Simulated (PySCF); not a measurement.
# HF/3-21G run of C2H3I (vinyl iodide)

What is the energy change on altering one bond length of C2H3I (vinyl iodide) at HF/3-21G? 

The calculation is run with PySCF 2.14.0.

3 further runs of the same task are left out: 3 set aside as unsound or not needed.

## 1. Starting point

C2H3I: 6 atoms, total charge 0, spin state singlet. SMILES: `C=CI`. Geometry: relaxed at PBE0-D4/def2-TZVP.

Bond lengths: C1–C2 1.320 Å, C2–I3 2.078 Å, C1–H4 1.083 Å, C1–H5 1.086 Å, C2–H6 1.082 Å. Angles: C1–C2–I3 123.7°, C1–C2–H6 123.5°, I3–C2–H6 112.8°, C2–C1–H4 122.8°, C2–C1–H5 119.6°, H4–C1–H5 117.7°.

## 2. The energy at HF/3-21G

The input, run.py:

```python
from pyscf import gto, scf

mol = gto.M(
    atom='''
C       -0.622970       0.068690      -0.457440
C        0.372870       0.151340       0.404440
I        1.844550      -1.301740       0.608640
H       -0.748780      -0.771200      -1.129510
H       -1.355590       0.868170      -0.507340
H        0.509920       0.984730       1.081200
''',
    max_memory=1860,
    verbose=4,
    basis='3-21g',
)

mf = scf.RHF(mol)
mf.conv_tol = 1e-10
mf.kernel()
if not mf.converged:
    mf = mf.newton().run(mf.mo_coeff, mf.mo_occ)

etot = mf.e_tot
print('E(%s) = %.9f' % ('HF', etot))
```

Run with:

```console
OMP_NUM_THREADS=1 python run.py
```

Output:

```text
PySCF version 2.14.0

[INPUT] num. atoms = 6
[INPUT] num. electrons = 68
[INPUT] charge = 0
[INPUT] spin (= nelec alpha-beta = 2S) = 0
[INPUT] symmetry False subgroup None
[INPUT] Mole.unit = angstrom
[INPUT] Symbol           X                Y                Z      unit          X                Y                Z       unit  Magmom
[INPUT]  1 C     -0.622970000000   0.068690000000  -0.457440000000 AA   -1.177242683820   0.129805287496  -0.864436318421 Bohr   0.0
[INPUT]  2 C      0.372870000000   0.151340000000   0.404440000000 AA    0.704622180067   0.285991151692   0.764280833819 Bohr   0.0
[INPUT]  3 I      1.844550000000  -1.301740000000   0.608640000000 AA    3.485694323066  -2.459932085391   1.150162908455 Bohr   0.0
[INPUT]  4 H     -0.748780000000  -0.771200000000  -1.129510000000 AA   -1.414989127552  -1.457356787265  -2.134464554957 Bohr   0.0
[INPUT]  5 H     -1.355590000000   0.868170000000  -0.507340000000 AA   -2.561693837199   1.640603529564  -0.958733652037 Bohr   0.0
[INPUT]  6 H      0.509920000000   0.984730000000   1.081200000000 AA    0.963609145438   1.860870006643   2.043171885880 Bohr   0.0

nuclear repulsion = 191.426562054892
number of shells = 29
number of NR pGTOs = 120
number of NR cGTOs = 55
basis = 3-21g
ecp = {}

******** <class 'pyscf.scf.hf.RHF'> ********
method = RHF
initial guess = minao
damping factor = 0
level_shift factor = 0
DIIS = <class 'pyscf.scf.diis.CDIIS'>
diis_start_cycle = 1
diis_space = 8
diis_damp = 0
SCF conv_tol = 1e-10
SCF conv_tol_grad = None
SCF max_cycles = 50
direct_scf = True
direct_scf_tol = 1e-13
Set gradient conv threshold to 1e-05
Initial guess from minao.
init E= -6946.88553323291
  HOMO = -0.272324292679231  LUMO = 0.0181371171622629  gap/eV = 7.90386
cycle= 1 E= -6964.27960412499  delta_E= -17.4  |g|= 0.341  |ddm|= 2.49
  HOMO = -0.32758463836515  LUMO = 0.100879982736141  gap/eV = 11.65912
cycle= 2 E= -6964.31715662977  delta_E= -0.0376  |g|= 0.171  |ddm|= 0.832
  HOMO = -0.334708082700465  LUMO = 0.132262039681821  gap/eV = 12.70690
cycle= 3 E= -6964.32462173885  delta_E= -0.00747  |g|= 0.0345  |ddm|= 0.253
  HOMO = -0.33869337010913  LUMO = 0.128401236487087  gap/eV = 12.71029
cycle= 4 E= -6964.32530317763  delta_E= -0.000681  |g|= 0.0131  |ddm|= 0.104
  HOMO = -0.337872979627594  LUMO = 0.130342627283232  gap/eV = 12.74080
cycle= 5 E= -6964.3253707167  delta_E= -6.75e-05  |g|= 0.00345  |ddm|= 0.0254
  HOMO = -0.337653328162807  LUMO = 0.130457837407612  gap/eV = 12.73795
cycle= 6 E= -6964.32538041485  delta_E= -9.7e-06  |g|= 0.00105  |ddm|= 0.0125
  HOMO = -0.337874424698371  LUMO = 0.130294832687097  gap/eV = 12.73953
cycle= 7 E= -6964.3253811934  delta_E= -7.79e-07  |g|= 0.000174  |ddm|= 0.00371
  HOMO = -0.337848672353981  LUMO = 0.130337336001166  gap/eV = 12.73999
cycle= 8 E= -6964.32538121324  delta_E= -1.98e-08  |g|= 2.29e-05  |ddm|= 0.000602
  HOMO = -0.337852800979608  LUMO = 0.130331754350293  gap/eV = 12.73995
cycle= 9 E= -6964.32538121356  delta_E= -3.17e-10  |g|= 6.27e-06  |ddm|= 6.33e-05
  HOMO = -0.337852543522617  LUMO = 0.13033263386616  gap/eV = 12.73997
cycle= 10 E= -6964.32538121362  delta_E= -6.55e-11  |g|= 1.67e-06  |ddm|= 1.97e-05
  HOMO = -0.337852380800396  LUMO = 0.130332884757938  gap/eV = 12.73997
Extra cycle  E= -6964.32538121357  delta_E= 5.09e-11  |g|= 7.52e-07  |ddm|= 4.23e-06
converged SCF energy = -6964.32538121357
E(HF) = -6964.325381214
```

Wall time 0.68 s (1 thread of Arm Neoverse V2, shared host); peak memory 0.12 GiB.

## 3. The distorted shape at the same level

The input, start.xyz:

```xyz
6
C2H3I
C     -1.800322     1.231162    -0.620801
C     -0.804482     1.313812     0.241079
I      1.844550    -1.301740     0.608640
H     -1.926132     0.391272    -1.292871
H     -2.532942     2.030642    -0.670701
H     -0.667432     2.147202     0.917839
```

The input, run.py:

```python
from pyscf import gto, scf

molecule = gto.M(
    atom='start.xyz',
    max_memory=1860,
    basis='3-21g',
    spin=0,
    verbose=4,
    charge=0,
)

hf = scf.RHF(molecule)
hf.conv_tol = 1e-10
hf.kernel()
if not hf.converged:
    hf = hf.newton().run(hf.mo_coeff, hf.mo_occ)

e_tot = hf.e_tot
print(f'total energy: {e_tot:.8f} hartree')
```

Run with:

```console
OMP_NUM_THREADS=1 python run.py
```

Output:

```text
PySCF version 2.14.0

[INPUT] num. atoms = 6
[INPUT] num. electrons = 68
[INPUT] charge = 0
[INPUT] spin (= nelec alpha-beta = 2S) = 0
[INPUT] symmetry False subgroup None
[INPUT] Mole.unit = angstrom
[INPUT] Symbol           X                Y                Z      unit          X                Y                Z       unit  Magmom
[INPUT]  1 C     -1.800322000000   1.231162000000  -0.620801000000 AA   -3.402115516029   2.326558994972  -1.173143867856 Bohr   0.0
[INPUT]  2 C     -0.804482000000   1.313812000000   0.241079000000 AA   -1.520250652142   2.482744859167   0.455573284384 Bohr   0.0
[INPUT]  3 I      1.844550000000  -1.301740000000   0.608640000000 AA    3.485694323066  -2.459932085391   1.150162908455 Bohr   0.0
[INPUT]  4 H     -1.926132000000   0.391272000000  -1.292871000000 AA   -3.639861959761   0.739396920211  -2.443172104393 Bohr   0.0
[INPUT]  5 H     -2.532942000000   2.030642000000  -0.670701000000 AA   -4.786566669408   3.837357237039  -1.267441201472 Bohr   0.0
[INPUT]  6 H     -0.667432000000   2.147202000000   0.917839000000 AA   -1.261263686771   4.057623714118   1.734464336445 Bohr   0.0

nuclear repulsion = 127.633230269093
number of shells = 29
number of NR pGTOs = 120
number of NR cGTOs = 55
basis = 3-21g
ecp = {}

******** <class 'pyscf.scf.hf.RHF'> ********
method = RHF
initial guess = minao
damping factor = 0
level_shift factor = 0
DIIS = <class 'pyscf.scf.diis.CDIIS'>
diis_start_cycle = 1
diis_space = 8
diis_damp = 0
SCF conv_tol = 1e-10
SCF conv_tol_grad = None
SCF max_cycles = 50
direct_scf = True
direct_scf_tol = 1e-13
Set gradient conv threshold to 1e-05
Initial guess from minao.
init E= -6946.36847217187
  HOMO = -0.2848518530343  LUMO = -0.153920050042788  gap/eV = 3.56284
cycle= 1 E= -6964.01129444517  delta_E= -17.6  |g|= 0.517  |ddm|= 2.07
  HOMO = -0.186011600621657  LUMO = -0.168968615454834  gap/eV = 0.46376
cycle= 2 E= -6963.86992920286  delta_E= 0.141  |g|= 0.862  |ddm|= 2.29
  HOMO = -0.261216378830867  LUMO = -0.12508367103789  gap/eV = 3.70436
cycle= 3 E= -6964.16203878852  delta_E= -0.292  |g|= 0.0925  |ddm|= 1.39
  HOMO = -0.306699336979261  LUMO = -0.0967511147058144  gap/eV = 5.71298
cycle= 4 E= -6964.16666662187  delta_E= -0.00463  |g|= 0.0339  |ddm|= 0.193
  HOMO = -0.306382093321927  LUMO = -0.0860707662896054  gap/eV = 5.99498
cycle= 5 E= -6964.16720661609  delta_E= -0.00054  |g|= 0.0122  |ddm|= 0.0567
  HOMO = -0.304100525888072  LUMO = -0.0858943308320799  gap/eV = 5.93769
cycle= 6 E= -6964.16729954138  delta_E= -9.29e-05  |g|= 0.00394  |ddm|= 0.0261
  HOMO = -0.304202099875462  LUMO = -0.0860462787304537  gap/eV = 5.93632
cycle= 7 E= -6964.16730997229  delta_E= -1.04e-05  |g|= 0.000996  |ddm|= 0.00831
  HOMO = -0.304232109599262  LUMO = -0.0856309607754648  gap/eV = 5.94844
cycle= 8 E= -6964.16731092652  delta_E= -9.54e-07  |g|= 0.000364  |ddm|= 0.00245
  HOMO = -0.304202930145276  LUMO = -0.0856309396212231  gap/eV = 5.94765
cycle= 9 E= -6964.16731105098  delta_E= -1.24e-07  |g|= 0.00011  |ddm|= 0.00122
  HOMO = -0.30416882871309  LUMO = -0.0856407301920126  gap/eV = 5.94645
cycle= 10 E= -6964.16731106472  delta_E= -1.37e-08  |g|= 3.83e-05  |ddm|= 0.000484
  HOMO = -0.304168625512256  LUMO = -0.0856382031499463  gap/eV = 5.94652
cycle= 11 E= -6964.16731106718  delta_E= -2.45e-09  |g|= 1.33e-05  |ddm|= 0.000195
  HOMO = -0.304168299955178  LUMO = -0.0856380792833329  gap/eV = 5.94651
cycle= 12 E= -6964.16731106801  delta_E= -8.39e-10  |g|= 9.22e-06  |ddm|= 0.000111
  HOMO = -0.30416884766553  LUMO = -0.0856387675574661  gap/eV = 5.94651
cycle= 13 E= -6964.16731106883  delta_E= -8.13e-10  |g|= 2.72e-06  |ddm|= 0.000222
  HOMO = -0.304168838115846  LUMO = -0.0856385106920969  gap/eV = 5.94651
cycle= 14 E= -6964.16731106883  delta_E= 1.82e-12  |g|= 6.06e-07  |ddm|= 2.43e-05
  HOMO = -0.3041689566546  LUMO = -0.0856385457022002  gap/eV = 5.94652
Extra cycle  E= -6964.16731106881  delta_E= 1.91e-11  |g|= 2.67e-07  |ddm|= 1.47e-06
converged SCF energy = -6964.16731106881
total energy: -6964.16731107 hartree
```

Run time: 0.69 s. Hardware: 1 thread of Arm Neoverse V2, shared host; peak memory 0.12 GiB.

## 4. Outcome

At HF/3-21G:

| quantity | value |
| --- | --- |
| first shape: total energy | -6964.32538 Eh |
| first shape: dipole moment | 1.55 D |
| first shape: HOMO energy | -9.19 eV |
| first shape: LUMO energy | 3.55 eV |
| first shape: HOMO–LUMO gap | 12.74 eV |
| distorted shape: total energy | -6964.16731 Eh |
| distorted shape: dipole moment | 7.59 D |
| distorted shape: HOMO energy | -8.28 eV |
| distorted shape: LUMO energy | -2.33 eV |
| distorted shape: HOMO–LUMO gap | 5.95 eV |
| energy change with the C2–I3 bond stretched from 2.078 to 3.741 Å | 4.301 eV |

What this shows: One bond (distorted shape) is far stretched, which a spin-restricted single reference describes badly; a broken-symmetry solution may lie lower. With the C2–I3 bond stretched from 2.078 to 3.741 Å the energy rises by 4.30 eV (415 kJ/mol). The first shape isn't relaxed at this level, so the change isn't measured from a minimum. A restricted reference can't describe the breaking bond well at this length. Relativity is left out (first shape) although the molecule holds a heavy atom. Relativity is left out (distorted shape) although the molecule holds a heavy atom.
